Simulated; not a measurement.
# SnAs2: the cost of one run

Computed with an electronic-structure code (DFT PBE, scalar-relativistic, plane waves, PAW, unless a step's input says otherwise).

**1. The structure to begin with**

Symmetry: P4/mmm, No. 123, tetragonal system. Conventional cell: a = 4.727 Å, b = 4.727 Å, c = 3.114 Å, α = 90.00°, β = 90.00°, γ = 90.00°. Around Sn (site symmetry 4/mmm) lie 8 As at 2.83 Å and 2 Sn at 3.11 Å. As (site symmetry mmm) is surrounded by 4 Sn at 2.83 Å.

Coordinates:

```
Sn As
1.0
     4.72741    0.00000    0.00000
     0.00000    4.72741    0.00000
     0.00000    0.00000    3.11421
Sn As
1 2
Cartesian
  0.0000 0.0000 0.0000
  0.0000 2.3637 1.5571
  2.3637 0.0000 1.5571
```

The cell is invented: species swapped into a database cell of Hg2Rh (P4/mmm, No. 123), with As on the Hg sites and Sn on the Rh sites. The dimensions are guesses.

**2. A first look at the guess**

input.yaml

```yaml
crystal:
  lattice:
    - [4.72741139, 0.0, 0.0]
    - [0.0, 4.72741139, 0.0]
    - [0.0, 0.0, 3.11421194]
  atoms:
    - { symbol: Sn, position: [0.0, 0.0, 0.0] }
    - { symbol: As, position: [0.0, 0.5, 0.5] }
    - { symbol: As, position: [0.5, 0.0, 0.5] }
basis:
  ecutwfc: 420
kpoints:
  mp_grid: { grid: [4, 4, 6] }
hamiltonian:
  xc: pbe
scf:
  occupations: { method: gaussian, width: 0.1 }
  lower_state_search: "off"
output:
  forces: true
  stress: true
  eigenvalues: true
```

On the command line:

```
> dft run input.yaml --threads 1 --pin off --max-ram 2560MiB --backend cpu --events-out ev --progress --plain --runs-dir out
```

Q: Estimate wall time and peak memory on 1 thread of Arm Neoverse V1, shared host.

About 2.7 s, with a peak of 0.34 GiB.
